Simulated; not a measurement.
# KSb5: a trial structure relaxed, part 2 of 2

The task: take a trial cell of KSb5 to zero force and stress.

DFT PBE, scalar-relativistic, plane waves, PAW. Earlier steps stand in the parts before.

## (4) Relaxation on the finer mesh

The end of the coarse run is made exact in the group found at a tolerance of 0.06 Å and reduced to its primitive cell.

File input.yaml:

```yaml
crystal:
  lattice:
    - [6.4754021204, 0.0, 0.0]
    - [-3.2377010602, 5.607862736, 0.0]
    - [0.0, 0.0, 9.7077611762]
  atoms:
    - { symbol: K, position: [0.0, 0.0, 0.0] }
    - { symbol: Sb, position: [0.5, 0.0, 0.0] }
    - { symbol: Sb, position: [0.0, 0.5, 0.0] }
    - { symbol: Sb, position: [0.5, 0.5, 0.0] }
    - { symbol: Sb, position: [0.0, 0.0, 0.6289349592] }
    - { symbol: Sb, position: [0.0, 0.0, 0.3710650408] }
basis:
  ecutwfc: 420
kpoints:
  mp_grid: { grid: [9, 9, 4] }
hamiltonian:
  xc: pbe
scf:
  occupations: { method: gaussian, width: 0.1 }
output:
  forces: true
  stress: true
  eigenvalues: true
relax:
  adjacent_minimum: "off"
  f_tol: 0.01
  max_steps: 80
  cell: { stress_tol: 0.05 }
```

The run is started by

```sh
dft run input.yaml --threads 1 --pin off --max-ram 2048MiB --backend cpu --events-out ev --progress --plain --runs-dir out
```

What it wrote:

```text
Warning: RAYON_NUM_THREADS=1 ignored (pool sized by the plan → 1); use --threads N
[... 9 set-up lines as earlier in the session ...]
Crystal: 6 atoms, lattice volume = 352.520 Å³
Basis set: ecut = 420 eV, 6873 PW (Γ), exchange–correlation on 90×90×144 points (8 copies of the dense FFT grid, shifted against one another)
Bands: 51, of which v1, the nominal top of the filled ones, is band 42 counted from 1 (41 counted from 0)
[... 1 set-up line as earlier in the session ...]
Space group: P6/mmm (ITA 191), of the structure as read, at distance tolerance 7.1e-5 Å
k-points: 36 of 324
[... 8 set-up lines as earlier in the session ...]
SCF iter   1: F=—  HF=-33956.786200 eV  |F-HF|=—  |Δ(HF+E_count)|=         —  Δρ=2.75e-3  dr2=7.23e-2  ethr=1.77e-3  ⟨swp⟩=10.1  Hψ=8003  notcnv=0
preconditioner: auto → LDOS  [metal: Δε(μ)=0.015 eV  Ē_g=6.675 eV  σ=0.100 eV  W_gap=0.08  n_scr=54 (ndim 8)  ℏωp=10.1 eV  f_vac=0.320  D(μ)=4.64/eV (n_scr^D=22)  β→1.0]
SCF iter   2: F=—  HF=-33956.771777 eV  |F-HF|=—  |Δ(HF+E_count)|=   1.44e-2  Δρ=1.42e-3  dr2=1.03e-2  ethr=8.60e-5  ⟨swp⟩=2.0  Hψ=3793  notcnv=0  defer=71
SCF iter   3: F=—  HF=-33956.771608 eV  |F-HF|=—  |Δ(HF+E_count)|=   1.70e-4  Δρ=7.56e-4  dr2=3.88e-3  ethr=1.23e-5  ⟨swp⟩=2.5  Hψ=3348  notcnv=0  defer=71
SCF iter   4: F=—  HF=-33956.770492 eV  |F-HF|=—  |Δ(HF+E_count)|=   1.12e-3  Δρ=1.39e-4  dr2=2.07e-4  ethr=4.62e-6  ⟨swp⟩=2.0  Hψ=3181  notcnv=0  defer=71
SCF iter   5: F=—  HF=-33956.770494 eV  |F-HF|=—  |Δ(HF+E_count)|=   1.93e-6  Δρ=5.22e-5  dr2=2.05e-5  ethr=2.46e-7  ⟨swp⟩=2.0  Hψ=2189  notcnv=0  defer=71
SCF iter   6: F=—  HF=-33956.770490 eV  |F-HF|=—  |Δ(HF+E_count)|=   3.18e-6  Δρ=1.56e-5  dr2=1.33e-6  ethr=2.44e-8  ⟨swp⟩=2.0  Hψ=3231  notcnv=0  defer=70
SCF iter   7: F=—  HF=-33956.770490 eV  |F-HF|=—  |Δ(HF+E_count)|=   1.71e-7  Δρ=4.07e-6  dr2=1.01e-7  ethr=1.58e-9  ⟨swp⟩=2.0  Hψ=3234  notcnv=0  defer=70
SCF iter   8: F=-33956.770490 eV  HF=-33956.770490 eV  |F-HF|=3.00e-9  |Δ(HF+E_count)|=   1.23e-8  Δρ=1.13e-6  dr2=6.35e-9  ethr=1.19e-10  ⟨swp⟩=13.0  Hψ=7840  notcnv=0
SCF 1 converged in 8 iterations: F = -33956.770490 eV  dr2 = 6.35e-9
relax step   1: F+E_penalty+E_count = -33956.77049023 eV  Δ(F+E_penalty+E_count) = +0.000e0 eV  max|allowed force component| = 5.649e-2 eV/Å  Δτ_max = 0.0000 Å  P = -0.242 GPa  Ω = 352.520 Å³  (8 SCF iters, dr2 threshold 1.00e-7 eV, accepted)
Crystal: 6 atoms, lattice volume = 347.401 Å³
Basis set: ecut = 420 eV, 6789 PW (Γ), exchange–correlation on 90×90×144 points (8 copies of the dense FFT grid, shifted against one another)
[... 2 set-up lines as earlier in the session ...]
iter 1 solved again at ethr=4.96e-7 eV; its pass at ethr=3.10e-3 eV (dr2=4.16e-4 eV) is discarded
SCF iter   1: F=—  HF=-33956.777224 eV  |F-HF|=—  |Δ(HF+E_count)|=         —  Δρ=2.40e-4  dr2=5.07e-4  ethr=4.96e-7  ⟨swp⟩=2.9  Hψ=10376  notcnv=0
preconditioner: auto → LDOS  [metal: Δε(μ)=0.020 eV  Ē_g=6.730 eV  σ=0.100 eV  W_gap=0.11  n_scr=54 (ndim 8)  ℏωp=10.2 eV  f_vac=0.311  D(μ)=5.16/eV (n_scr^D=22)  β→1.0]
SCF iter   2: F=—  HF=-33956.777084 eV  |F-HF|=—  |Δ(HF+E_count)|=   1.40e-4  Δρ=8.89e-5  dr2=2.53e-5  ethr=4.96e-7  ⟨swp⟩=2.1  Hψ=3344  notcnv=0
SCF iter   3: F=—  HF=-33956.777078 eV  |F-HF|=—  |Δ(HF+E_count)|=   6.07e-6  Δρ=3.05e-5  dr2=5.02e-6  ethr=3.01e-8  ⟨swp⟩=2.0  Hψ=3333  notcnv=0
SCF iter   4: F=—  HF=-33956.777077 eV  |F-HF|=—  |Δ(HF+E_count)|=   9.40e-7  Δρ=9.21e-6  dr2=3.47e-7  ethr=5.97e-9  ⟨swp⟩=2.0  Hψ=3355  notcnv=0
SCF iter   5: F=-33956.777077 eV  HF=-33956.777077 eV  |F-HF|=4.48e-8  |Δ(HF+E_count)|=   2.14e-8  Δρ=3.57e-6  dr2=7.18e-8  ethr=3.42e-10  ⟨swp⟩=8.6  Hψ=7489  notcnv=0
SCF 2 converged in 5 iterations: F = -33956.777077 eV  dr2 = 7.18e-8
relax step   2: F+E_penalty+E_count = -33956.77707675 eV  Δ(F+E_penalty+E_count) = -6.587e-3 eV  max|allowed force component| = 4.472e-2 eV/Å  Δτ_max = 0.0069 Å  P = -0.106 GPa  Ω = 347.401 Å³  energy of the carried Pulay correction = +4.337e-4 eV  (5 SCF iters, dr2 threshold 2.87e-7 eV, accepted)
Crystal: 6 atoms, lattice volume = 343.668 Å³
Basis set: ecut = 420 eV, 6705 PW (Γ), exchange–correlation on 90×90×144 points (8 copies of the dense FFT grid, shifted against one another)
iter 1 solved again at ethr=5.49e-7 eV; its pass at ethr=3.10e-3 eV (dr2=4.61e-4 eV) is discarded
SCF iter   1: F=—  HF=-33956.778770 eV  |F-HF|=—  |Δ(HF+E_count)|=         —  Δρ=2.15e-4  dr2=4.72e-4  ethr=5.49e-7  ⟨swp⟩=3.0  Hψ=9260  notcnv=0
preconditioner: auto → LDOS  [metal: Δε(μ)=0.019 eV  Ē_g=6.756 eV  σ=0.100 eV  W_gap=0.10  n_scr=54 (ndim 8)  ℏωp=10.2 eV  f_vac=0.308  D(μ)=5.02/eV (n_scr^D=22)  β→1.0]
SCF iter   2: F=—  HF=-33956.778600 eV  |F-HF|=—  |Δ(HF+E_count)|=   1.70e-4  Δρ=8.41e-5  dr2=2.12e-5  ethr=5.49e-7  ⟨swp⟩=2.0  Hψ=3222  notcnv=0
SCF iter   3: F=—  HF=-33956.778593 eV  |F-HF|=—  |Δ(HF+E_count)|=   6.78e-6  Δρ=2.32e-5  dr2=3.55e-6  ethr=2.53e-8  ⟨swp⟩=2.0  Hψ=3347  notcnv=0
SCF iter   4: F=—  HF=-33956.778593 eV  |F-HF|=—  |Δ(HF+E_count)|=   1.48e-7  Δρ=1.57e-5  dr2=2.15e-6  ethr=4.23e-9  ⟨swp⟩=2.0  Hψ=3351  notcnv=0
SCF iter   5: F=-33956.778593 eV  HF=-33956.778593 eV  |F-HF|=2.28e-8  |Δ(HF+E_count)|=   6.52e-7  Δρ=3.55e-6  dr2=7.47e-8  ethr=1.49e-10  ⟨swp⟩=7.0  Hψ=8809  notcnv=0
SCF 3 converged in 5 iterations: F = -33956.778593 eV  dr2 = 7.47e-8
relax step   3: F+E_penalty+E_count = -33956.77859258 eV  Δ(F+E_penalty+E_count) = -1.516e-3 eV  max|allowed force component| = 6.525e-2 eV/Å  Δτ_max = 0.0035 Å  P = +0.029 GPa  Ω = 343.668 Å³  energy of the carried Pulay correction = +7.542e-4 eV  (5 SCF iters, dr2 threshold 1.25e-7 eV, accepted)
Crystal: 6 atoms, lattice volume = 342.144 Å³
iter 1 solved again at ethr=2.07e-7 eV; its pass at ethr=3.10e-3 eV (dr2=1.74e-4 eV) is discarded
SCF iter   1: F=—  HF=-33956.779302 eV  |F-HF|=—  |Δ(HF+E_count)|=         —  Δρ=1.95e-4  dr2=1.94e-4  ethr=2.07e-7  ⟨swp⟩=3.0  Hψ=9450  notcnv=0
preconditioner: auto → LDOS  [metal: Δε(μ)=0.015 eV  Ē_g=6.756 eV  σ=0.100 eV  W_gap=0.08  n_scr=54 (ndim 8)  ℏωp=10.2 eV  f_vac=0.307  D(μ)=4.96/eV (n_scr^D=22)  β→1.0]
SCF iter   2: F=—  HF=-33956.779253 eV  |F-HF|=—  |Δ(HF+E_count)|=   4.90e-5  Δρ=6.20e-5  dr2=1.97e-5  ethr=2.07e-7  ⟨swp⟩=2.0  Hψ=3352  notcnv=0
SCF iter   3: F=—  HF=-33956.779251 eV  |F-HF|=—  |Δ(HF+E_count)|=   1.87e-6  Δρ=4.14e-5  dr2=9.17e-6  ethr=2.35e-8  ⟨swp⟩=2.5  Hψ=3386  notcnv=0
SCF iter   4: F=—  HF=-33956.779248 eV  |F-HF|=—  |Δ(HF+E_count)|=   2.80e-6  Δρ=1.45e-5  dr2=1.51e-6  ethr=1.09e-8  ⟨swp⟩=2.0  Hψ=3294  notcnv=0
SCF iter   5: F=-33956.779247 eV  HF=-33956.779248 eV  |F-HF|=1.17e-7  |Δ(HF+E_count)|=   3.23e-7  Δρ=4.97e-6  dr2=1.67e-7  ethr=3.17e-10  ⟨swp⟩=5.8  Hψ=8662  notcnv=0
SCF 4 converged in 5 iterations: F = -33956.779247 eV  dr2 = 1.67e-7
relax step   4: F+E_penalty+E_count = -33956.77924744 eV  Δ(F+E_penalty+E_count) = -6.549e-4 eV  max|allowed force component| = 1.057e-2 eV/Å  Δτ_max = 0.0079 Å  P = +0.010 GPa  Ω = 342.144 Å³  energy of the carried Pulay correction = +8.859e-4 eV  (5 SCF iters, dr2 threshold 2.66e-7 eV, accepted)
Crystal: 6 atoms, lattice volume = 342.094 Å³
Basis set: ecut = 420 eV, 6715 PW (Γ), exchange–correlation on 90×90×144 points (8 copies of the dense FFT grid, shifted against one another)
iter 1 solved again at ethr=1.77e-8 eV; its pass at ethr=3.10e-3 eV (dr2=1.49e-5 eV) is discarded
SCF iter   1: F=—  HF=-33956.779338 eV  |F-HF|=—  |Δ(HF+E_count)|=         —  Δρ=4.39e-5  dr2=1.29e-5  ethr=1.77e-8  ⟨swp⟩=3.0  Hψ=9056  notcnv=0
preconditioner: auto → LDOS  [metal: Δε(μ)=0.014 eV  Ē_g=6.755 eV  σ=0.100 eV  W_gap=0.08  n_scr=54 (ndim 8)  ℏωp=10.2 eV  f_vac=0.307  D(μ)=4.97/eV (n_scr^D=22)  β→1.0]
SCF iter   2: F=—  HF=-33956.779341 eV  |F-HF|=—  |Δ(HF+E_count)|=   3.74e-6  Δρ=1.71e-5  dr2=1.73e-6  ethr=1.53e-8  ⟨swp⟩=2.0  Hψ=3348  notcnv=0
SCF iter   3: F=—  HF=-33956.779326 eV  |F-HF|=—  |Δ(HF+E_count)|=   1.59e-5  Δρ=1.46e-5  dr2=1.45e-6  ethr=2.05e-9  ⟨swp⟩=2.9  Hψ=3479  notcnv=0
SCF iter   4: F=—  HF=-33956.779325 eV  |F-HF|=—  |Δ(HF+E_count)|=   4.15e-7  Δρ=3.66e-6  dr2=1.08e-7  ethr=1.73e-9  ⟨swp⟩=2.0  Hψ=3281  notcnv=0
SCF iter   5: F=-33956.779325 eV  HF=-33956.779325 eV  |F-HF|=2.84e-9  |Δ(HF+E_count)|=   1.85e-8  Δρ=9.30e-7  dr2=5.07e-9  ethr=8.31e-12  ⟨swp⟩=4.8  Hψ=7861  notcnv=0
SCF 5 converged in 5 iterations: F = -33956.779325 eV  dr2 = 5.07e-9
relax step   5: F+E_penalty+E_count = -33956.77932510 eV  Δ(F+E_penalty+E_count) = -7.766e-5 eV  max|allowed force component| = 3.337e-4 eV/Å  Δτ_max = 0.0012 Å  P = +0.000 GPa  Ω = 342.094 Å³  energy of the carried Pulay correction = +8.903e-4 eV  (5 SCF iters, dr2 threshold 6.98e-9 eV, accepted)
Basis set: ecut = 420 eV, 6715 PW (Γ), exchange–correlation on 90×90×128 points (8 copies of the dense FFT grid, shifted against one another)
Initial wavefunctions: pseudopotential atomic-orbital guess (no wavefunctions were taken with the density)
iter 1 solved again at ethr=2.27e-7 eV; its pass at ethr=3.10e-3 eV (dr2=1.91e-4 eV) is discarded
SCF iter   1: F=—  HF=-33956.778432 eV  |F-HF|=—  |Δ(HF+E_count)|=         —  Δρ=1.97e-5  dr2=1.71e-7  ethr=2.27e-7  ⟨swp⟩=3.7  Hψ=13236  notcnv=0
preconditioner: auto → LDOS  [metal: Δε(μ)=0.014 eV  Ē_g=6.755 eV  σ=0.100 eV  W_gap=0.08  n_scr=54 (ndim 8)  ℏωp=10.2 eV  f_vac=0.306  D(μ)=4.98/eV (n_scr^D=22)  β→1.0]
SCF iter   2: F=—  HF=-33956.778389 eV  |F-HF|=—  |Δ(HF+E_count)|=   4.30e-5  Δρ=2.69e-6  dr2=1.17e-8  ethr=2.03e-10  ⟨swp⟩=2.9  Hψ=3770  notcnv=0
SCF iter   3: F=—  HF=-33956.778389 eV  |F-HF|=—  |Δ(HF+E_count)|=   2.74e-9  Δρ=8.63e-7  dr2=2.39e-9  ethr=1.39e-11  ⟨swp⟩=2.0  Hψ=3351  notcnv=0
SCF iter   4: F=—  HF=-33956.778389 eV  |F-HF|=—  |Δ(HF+E_count)|=   1.09e-9  Δρ=1.37e-7  dr2=1.01e-10  ethr=2.85e-12  ⟨swp⟩=2.0  Hψ=3310  notcnv=0
SCF iter   5: F=-33956.778389 eV  HF=-33956.778389 eV  |F-HF|=4.37e-11  |Δ(HF+E_count)|=  1.46e-11  Δρ=9.02e-8  dr2=4.85e-11  ethr=1.00e-12  ⟨swp⟩=8.9  Hψ=8102  notcnv=0
SCF 6 converged in 5 iterations: F = -33956.778389 eV  dr2 = 4.85e-11
relax step   6: F+E_penalty+E_count = -33956.77838947 eV  Δ(F+E_penalty+E_count) = +9.356e-4 eV  max|allowed force component| = 3.145e-4 eV/Å  Δτ_max = 0.0000 Å  P = +0.001 GPa  Ω = 342.094 Å³  stress off target by 3.27e-3 GPa  SCF on the basis re-selected at this cell (its energy is not comparable with the rows above)  (5 SCF iters)
basis re-selected at this cell: Δ(F+E_penalty+E_count) = +9.356e-4 eV, ΔP = +0.001 GPa vs the last step (what re-selecting the basis moved, of the pressure what is left beyond the Pulay correction that the steps carried, after the strain that the cell walked since its last selection, with what the two solves' SCF thresholds leave and, on support functions, any second-order correction that the steps lacked; it is no measure of the basis error at this ecutwfc). The dense FFT grid was sized anew with the basis: this SCF ran on 45×45×64 points, the steps before it on 45×45×72, so part of this shift can come from that change (see relax.cell in the input reference). This SCF's stress stands 3.27e-3 GPa from its target on what of the cell is left free (relax.cell.stress_tol is 5.00e-2 GPa) and its largest allowed force component is 3.15e-4 eV/Å (relax.f_tol is 1.00e-2 eV/Å): within both
SCF converged after 5 iterations
Free energy (F): -33956.778389 eV
Harris-Foulkes:  -33956.778389 eV  (|F-HF|=4.37e-11)
Internal energy: -33956.753511 eV  (E = F + TS)
E sigma→0 (E₀):  -33956.765950 eV
Entropy (-TS):   -0.024878 eV (-4.146 meV/atom)
Fermi energy:    2.628507 eV
--- Per-component energies (eV) ---
  E_band       = -1483.289165
  E_kinetic    = 1283.273320
  E_local      = -13940.526442  (includes V_loc(G=0)·N_el)
  E_nonlocal   = 1821.955834
  E_hartree    = 6243.896399
  E_xc         = -821.541337
  E_vxc        = -637.848920  (∫ρ·V_xc dr)
  E_paw        = -23656.728705  (= ΣΔE_a)
  E_vpaw       = -2497.936003  (= ΣTr[D̂ρ^β])
  E_aug_tail   = -0.000011  (compensation charges beyond the density's cutoff)
  E_ewald      = -4887.082569
  E_smearing   = -0.024878  (= −TS)
  E_closure    = -0.000000  (closes the sum)
  Σ components = -33956.778389   (vs F -33956.778389, Δ=0.00e0)
--- Forces (eV/Å), atoms counted from 1 ---
  atom   1  K      0.00000000    -0.00000000     0.00000000
  atom   2  Sb     0.00000000    -0.00000000     0.00000000
  atom   3  Sb    -0.00000000     0.00000000     0.00000000
  atom   4  Sb     0.00000000    -0.00000000     0.00000000
  atom   5  Sb     0.00000000    -0.00000000    -0.00031450
  atom   6  Sb     0.00000000     0.00000000     0.00031450
  max |Σ_I F_I| component: 1.26e-29 eV/Å
--- Stress (GPa, compression-positive) ---
        0.003273      -0.000000       0.000000
       -0.000000       0.003273       0.000000
        0.000000       0.000000      -0.002468
  P = ⅓ Tr σ = 0.0014 GPa (0.014 kbar)
--- Band table (eV; the first three rows and the last of 36) ---
  k-point 0: bands = ["-27.6069", "-26.4461", "-26.4373", "-26.4159", "-26.4159", "-26.3839", "-26.3500", "-26.3500", "-26.3384", "-26.3384", "-26.3334", "-26.3183", "-26.3183", "-26.3073", "-26.3073", "-26.3070", "-26.2822", "-26.2305", "-26.2305", "-26.2149", "-26.2149", "-26.1931", "-26.1931", "-26.0361", "-26.0361", "-25.9005", "-11.2786", "-11.2786", "-11.1568", "-8.0033", "-7.5073", "-4.9830", "-4.9830", "-4.3994", "-1.8659", "0.2140", "0.2140", "0.4329", "0.4551", "1.3953", "1.3953", "3.0895", "3.0895", "3.3921", "3.3921", "5.7473", "5.7633", "6.5897", "6.7685", "7.2731", "7.3045"]
  k-point 1: bands = ["-27.6068", "-26.4461", "-26.4374", "-26.4159", "-26.4159", "-26.3839", "-26.3500", "-26.3500", "-26.3384", "-26.3384", "-26.3334", "-26.3183", "-26.3183", "-26.3073", "-26.3073", "-26.3070", "-26.2822", "-26.2304", "-26.2304", "-26.2149", "-26.2149", "-26.1931", "-26.1931", "-26.0361", "-26.0361", "-25.9004", "-11.2786", "-11.2786", "-11.1571", "-7.9980", "-7.5096", "-4.9830", "-4.9830", "-4.4106", "-1.8659", "0.0633", "0.2260", "0.2260", "0.9611", "1.3472", "1.3472", "3.0872", "3.0872", "3.4998", "3.4998", "5.6415", "5.7633", "5.9776", "6.9462", "6.9462", "7.2111"]
  k-point 2: bands = ["-27.6068", "-26.4461", "-26.4375", "-26.4159", "-26.4159", "-26.3839", "-26.3500", "-26.3500", "-26.3384", "-26.3384", "-26.3334", "-26.3183", "-26.3183", "-26.3073", "-26.3073", "-26.3070", "-26.2822", "-26.2304", "-26.2304", "-26.2149", "-26.2149", "-26.1931", "-26.1931", "-26.0361", "-26.0361", "-25.9003", "-11.2786", "-11.2786", "-11.1575", "-7.9926", "-7.5120", "-4.9829", "-4.9829", "-4.4217", "-1.8659", "-0.0688", "0.2387", "0.2387", "1.2482", "1.3009", "1.3009", "3.0849", "3.0849", "3.6126", "3.6126", "5.1892", "5.7634", "6.2414", "6.6664", "6.6664", "6.7578"]
  k-point 35: bands = ["-27.6010", "-26.4375", "-26.4035", "-26.4035", "-26.3935", "-26.3652", "-26.3652", "-26.3492", "-26.3451", "-26.3428", "-26.3428", "-26.3232", "-26.3208", "-26.3208", "-26.3166", "-26.3144", "-26.3144", "-26.2304", "-26.2304", "-26.2149", "-26.2149", "-26.1931", "-26.1931", "-26.0361", "-26.0361", "-25.9003", "-11.3152", "-11.3152", "-11.1555", "-7.5013", "-6.7860", "-6.7860", "-5.2561", "-4.3906", "0.5416", "0.6101", "0.6101", "0.7941", "0.7941", "0.9282", "1.7601", "1.7601", "3.0900", "3.2963", "3.2963", "3.6703", "3.6703", "4.7608", "5.8187", "7.5268", "7.5268"]
--- Relaxed structure (5 steps of the walk, 5 accepted, 1 SCFs on fresh bases) ---
  F+E_penalty+E_count = -33956.77838947 eV   max|allowed force component| = 3.145e-4 eV/Å   (the final SCF, on the basis selected at the relaxed cell)
  cell:  # Å, volume = 342.0939 Å³
    - [6.42386639520779, 0.0, 0.0]
    - [-3.211933197603895, 5.563231488767113, 0.0]
    - [0.0, 0.0, 9.572420043376072]
  atoms:
    - { symbol: K, position: [-1.0185021025075258e-36, 2.1874530780710218e-36, 0.0] }
    - { symbol: Sb, position: [0.5, 3.6407864689529605e-36, 0.0] }
    - { symbol: Sb, position: [0.0, 0.5, 0.0] }
    - { symbol: Sb, position: [0.5, 0.5, 0.0] }
    - { symbol: Sb, position: [-2.2146573709788512e-36, -2.0831111935974465e-36, 0.6309433656512218] }
    - { symbol: Sb, position: [2.638630212366599e-37, -2.0831111935974465e-36, 0.3690566343487783] }
```

Wall time 4 min (1 thread of Arm Neoverse V2, shared host); peak memory 0.81 GiB.

The steps of the relaxation:

| step | E - E(step 1) (eV/cell) | largest force component (eV/Å) | pressure (GPa) | volume (Å³) |
| --- | --- | --- | --- | --- |
| 1 | 0.0000 | 0.0565 | -0.24 | 352.52 |
| 2 | -0.0066 | 0.0447 | -0.11 | 347.40 |
| 3 | -0.0081 | 0.0652 | 0.03 | 343.67 |
| 4 | -0.0088 | 0.0106 | 0.01 | 342.14 |
| 5 | -0.0088 | 0.0003 | 0.00 | 342.09 |
| 6 | -0.0079 | 0.0003 | 0.00 | 342.09 |

Step 1 is the start. Step 6 repeats the geometry before it on a plane-wave basis chosen anew for that cell, so its energy need not be comparable with the rows above.

|  | before | after | change |
| --- | --- | --- | --- |
| a (Å) | 6.475 | 6.424 | -0.8 % |
| b (Å) | 6.475 | 6.424 | -0.8 % |
| c (Å) | 9.708 | 9.572 | -1.4 % |
| volume (Å³/atom) | 58.75 | 57.02 | -3.0 % |
| shortest distance (Å) | 2.503 | 2.507 | +0.1 % |
| space group (0.01 Å) | P6/mmm | P6/mmm | same |

Forces and stress were held to the start's 24 operations: a distortion of lower symmetry was not tested.

## (5) Changing settings: symmetry.detect false, mp_grid.grid [3, 3, 1], accuracy low

File input.yaml:

```yaml
crystal:
  lattice:
    - [6.4238663952, 0.0, 0.0]
    - [-3.2119331976, 5.5632314888, 0.0]
    - [0.0, 0.0, 9.5724200434]
  atoms:
    - { symbol: K, position: [0.0, 0.0, 0.0] }
    - { symbol: Sb, position: [0.5, 0.0, 0.0] }
    - { symbol: Sb, position: [0.0, 0.5, 0.0] }
    - { symbol: Sb, position: [0.5, 0.5, 0.0] }
    - { symbol: Sb, position: [0.0, 0.0, 0.6309433657] }
    - { symbol: Sb, position: [0.0, 0.0, 0.3690566343] }
  symmetry: { detect: false }
basis:
  ecutwfc: 420
kpoints:
  mp_grid: { grid: [3, 3, 1] }
hamiltonian:
  xc: pbe
scf:
  occupations: { method: gaussian, width: 0.1 }
output:
  forces: true
  eigenvalues: true
  stress: true
accuracy: low
```

The run is started by

```sh
dft run input.yaml --threads 1 --pin off --max-ram 2048MiB --backend cpu --events-out ev --progress --plain --runs-dir out
```

What it wrote, cut to the lines that bear on the results:

```text
Warning: RAYON_NUM_THREADS=1 ignored (pool sized by the plan → 1); use --threads N
[...]
[... 4 set-up lines as earlier in the session ...]
[...]
Crystal: 6 atoms, lattice volume = 342.094 Å³
Basis set: ecut = 420 eV, 6715 PW (Γ), exchange–correlation on 90×90×128 points (8 copies of the dense FFT grid, shifted against one another)
Bands: 51, of which v1, the nominal top of the filled ones, is band 42 counted from 1 (41 counted from 0)
Symmetry: 1 space group operations
k-points: 5 of 9 (time reversal used)
[...]
SCF iter   1: F=—  HF=-33957.520619 eV  |F-HF|=—  |Δ(HF+E_count)|=         —  Δρ=2.83e-3  dr2=1.32e-1  ethr=1.77e-3  ⟨swp⟩=8.8  Hψ=1056  notcnv=0
[...]
SCF iter   9: F=-33957.475473 eV  HF=-33957.475473 eV  |F-HF|=1.31e-8  |Δ(HF+E_count)|=   1.75e-7  Δρ=1.48e-6  dr2=2.37e-8  ethr=1.19e-10  ⟨swp⟩=11.4  Hψ=929  notcnv=0
[...]
SCF converged after 9 iterations
Free energy (F): -33957.475473 eV
[...]
E sigma→0 (E₀):  -33957.463692 eV
Entropy (-TS):   -0.023561 eV (-3.927 meV/atom)
Fermi energy:    2.508910 eV
[...]
--- Forces (eV/Å), atoms counted from 1 ---
  atom   1  K      0.00000173     0.00000466     0.00007706
  atom   2  Sb     0.00000089    -0.00000026    -0.00001780
  atom   3  Sb     0.00000002     0.00000087    -0.00001834
  atom   4  Sb    -0.00000002     0.00000025    -0.00001627
  atom   5  Sb     0.00000037    -0.00000265     0.14954849
  atom   6  Sb    -0.00000185    -0.00000162    -0.14958410
[...]
--- Stress (GPa, compression-positive) ---
       -0.601941       0.000003       0.000000
        0.000003      -0.601951      -0.000000
        0.000000      -0.000000      -0.483902
  P = ⅓ Tr σ = -0.5626 GPa (-5.626 kbar)
--- Band table (eV; the first three rows and the last of 5) ---
[...]
```

It took 7.9 s on 1 thread of Arm Neoverse V2, shared host; peak memory 0.45 GiB.

```tsv
run	ending	energy change	pressure (GPa)	gap (eV)	force (eV/Å)	cycles	time
step 4	converged	0	0.0	0.00	0.00	-	4 min
variant	converged	-116.2 meV/atom	-0.6	0.00	0.15	9	7.9 s
```

Changing the use of symmetry, k-point mesh and accuracy level moves the energy by -116.2 meV/atom, and the pressure goes from 0.0 to -0.6 GPa and the largest force goes from 0.00 to 0.15 eV/Å. These settings are too coarse to quote as the system's properties.

## (6) Results

What follows sums up all 2 parts. Changes of volume or cell count from the first structure of part 1.

| quantity | value |
| --- | --- |
| symmetry at the end (tolerance 0.05 Å) | space group P6/mmm (No. 191) |
| conventional cell | a = 6.424 Å, b = 6.424 Å, c = 9.572 Å, α = 90.00°, β = 90.00°, γ = 120.00° |
| volume | 57.02 Å³/atom |
| energy over the elements | +0.58 eV/atom |
| gap on the mesh | none (metal) |

The space group P6/mmm (No. 191) is kept, and the volume per atom grows by 73.8 % from the first guess. The formation energy is positive, so the separate elements lie lower. No finished test with a distortion of lower symmetry is shown, so the end may be a saddle point. Spin-orbit coupling is left out for Sb.
